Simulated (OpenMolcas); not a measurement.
# N: a chain of runs

Wanted: a series of 9 runs (ROHF/def2-SVP, CASSCF(5,4)/def2-SVP, CASPT2(5,4)/def2-SVP, CASPT2[IPEA 0](5,4)/def2-SVP, SC-NEVPT2(5,4)/def2-SVP, PC-NEVPT2(5,4)/def2-SVP, MC-PDFT[tPBE](5,4)/def2-SVP, MC-PDFT[ftPBE](5,4)/def2-SVP, and more) of N. 

The results are computed with OpenMolcas 26.06.

70 further runs of the same task are left out: 70 set aside as unsound or not needed. Runs told in other sessions of the task aren't counted.

### 1 The energy at ROHF/def2-SVP (run 1)

Input file geom.xyz:

```xyz
1

N      0.000000     0.000000     0.000000
```

Input file step1.input:

```
&GATEWAY
  BASLIB = $CurrDir
  COORD = geom.xyz
  BASIS = def2-SVP
  GROUP = NoSym

&SEWARD

&SCF
  UHF
  SPIN = 4
  PRORBITALS = 1 2

&RASSCF
  FILEORB = $Project.UnaOrb
  SPIN = 4
  NACTEL = 3 0 0
  INACTIVE = 2
  RAS2 = 3
  OUTORBITALS = Canonical
  ORBLISTING = Few
```

The basis set def2-SVP is read from a file made from the Basis Set Exchange's data (not shown).

Launch:

```sh
$ export MOLCAS_MEM=1860
$ pymolcas step1.input > step1.log
```

What it wrote:

```text
--- Start Module: gateway ---
[...]
--- Stop Module: gateway /rc=_RC_ALL_IS_WELL_ ---
[...]
      Basis functions           14
[...]
--- Start Module: scf ---
[...]
       Convergence after   9 Iterations
[...]
::    Total SCF energy                                -54.3365330037
[...]
      Total spin, S                                     1.5016960869
[...]
--- Stop Module: scf /rc=_RC_ALL_IS_WELL_ ---
--- Start Module: rasscf ---
[...]
      Number of active orbitals                  3
[...]
      Spin quantum number                      1.5
[...]
      Active orbitals                            3
[...]
      Number of CSFs                             1
[...]
      Number of root(s) required                 1
[...]
      Convergence after  6 iterations
[...]
      printout of CI-coefficients larger than  0.05 for root  1
      energy=     -54.332925
      conf/sym  111     Coeff  Weight
             1  uuu   1.00000 1.00000
      Natural orbitals and occupation numbers for root  1
      sym 1:   1.000000   1.000000   1.000000
      ************************************************************************************************************************
      *                                                    Final results                                                     *
[...]
::    RASSCF root number  1 Total energy:    -54.33292502
[...]
      Total electronic charge=    7.000000
      Total            charge=   -0.000000
[...]
      Dipole Moment (debye):
      Origin of the operator (angstrom)=    0.0000    0.0000    0.0000
                   X= -2.5996E-16               Y= -2.8325E-16               Z=  1.4964E-16           Total=  4.1256E-16
      Quadrupole Moment (debye*angstrom):
[...]
--- Stop Module: rasscf /rc=_RC_ALL_IS_WELL_ ---
[...]
```

Wall time 1.9 s (1 thread of Arm Neoverse V2, shared host); peak memory 0.37 GiB.

### 2 The N atom: a single-point energy at CASSCF(5,4)/def2-SVP (run 2)

geom.xyz is that of step 1.

Input file step2.inp:

```
&gateway
  baslib = $CurrDir
  coord = geom.xyz
  basis = def2-SVP
  group = NoSym

&seward

&rasscf
  fileorb = $CurrDir/step1.RasOrb
  spin = 4
  nactel = 5 0 0
  inactive = 1
  ras2 = 4
  orblisting = Few
```

The basis set def2-SVP is read from a file made from the Basis Set Exchange's data (not shown).

Run the same way, it converges to -54.33293 Eh (log not shown).

Runs 3 to 6 aren't shown in full; the table further down has their settings and results.

### 3 The N atom: the energy at MC-PDFT[tPBE](5,4)/def2-SVP (run 7)

geom.xyz is that of step 2.

Input file step7.inp:

```
&GATEWAY
  BASLIB = $CurrDir
  COORD = geom.xyz
  BASIS = def2-SVP
  GROUP = NoSym

&SEWARD

&RASSCF
  FILEORB = $CurrDir/step2.RasOrb
  SPIN = 4
  NACTEL = 5 0 0
  INACTIVE = 1
  RAS2 = 4
  ORBLISTING = Few

&MCPDFT
  KSDFT = T:PBE
```

The basis set def2-SVP is read from a file made from the Basis Set Exchange's data (not shown).

Run the same way, it converges to -54.46538 Eh (log not shown).

Run 8 isn't shown in full; the table further down has it.

### 4 The N atom: a single-point energy at MRCI(5,4)/def2-SVP (run 9)

geom.xyz is that of step 3.

Input file step9.input:

```
&GATEWAY
 BasLib=$CurrDir
 Coord=geom.xyz
 Basis=def2-SVP
 Group=NoSym

&SEWARD

&RASSCF
 FileOrb=$CurrDir/step2.RasOrb
 Spin=4
 Nactel=5 0 0
 Inactive=1
 Ras2=4
 OrbListing=Few

&MOTRA
 LumOrb
 Frozen=1

&GUGA
 Electrons=5
 Spin=4
 Inactive=0
 Active=4
 CIAll=1

&MRCI
 SDCI
```

The basis set def2-SVP is read from a file made from the Basis Set Exchange's data (not shown).

Run the same way, it converges to -54.42032 Eh (log not shown).

### 5 Overview of the runs

```
run                         level   active rule  inactive  energy (Eh)  dipole moment (D) of the reference  wall time
  1                 ROHF/def2-SVP             –         –   -54.332925                                0.00      1.9 s
  2          CASSCF(5,4)/def2-SVP  full valence         1   -54.332925                                0.00      1.4 s
  3          CASPT2(5,4)/def2-SVP  full valence         1   -54.409069                                0.00      1.5 s
  4  CASPT2[IPEA 0](5,4)/def2-SVP  full valence         1   -54.414805                                0.00      1.5 s
  5       SC-NEVPT2(5,4)/def2-SVP  full valence         1   -54.403808                                0.00      1.4 s
  6       PC-NEVPT2(5,4)/def2-SVP  full valence         1   -54.403895                                0.00      1.5 s
  7   MC-PDFT[tPBE](5,4)/def2-SVP  full valence         1   -54.465379                                0.00      1.6 s
  8  MC-PDFT[ftPBE](5,4)/def2-SVP  full valence         1   -54.477701                                0.00      1.6 s
  9            MRCI(5,4)/def2-SVP  full valence         1   -54.420317                                0.00      1.5 s
```

### 6 Outcome

```
                                     quantity         value
                  N atom, run 9: total energy  -54.42032 Eh
N atom, run 9: dipole moment (CASSCF density)        0.00 D
```

**Reading.** Below the ROHF energy at the same shape and in the same basis (def2-SVP): CASSCF(5,4) +0.0 mEh; CASPT2(5,4) -76.1 mEh; CASPT2[IPEA 0](5,4) -81.9 mEh; SC-NEVPT2(5,4) -70.9 mEh; PC-NEVPT2(5,4) -71.0 mEh; MRCI(5,4) -87.4 mEh. Active-space methods hold only the correlation inside their space unless a perturbation or CI step follows. All runs together took 14 s, the longest 1.9 s.
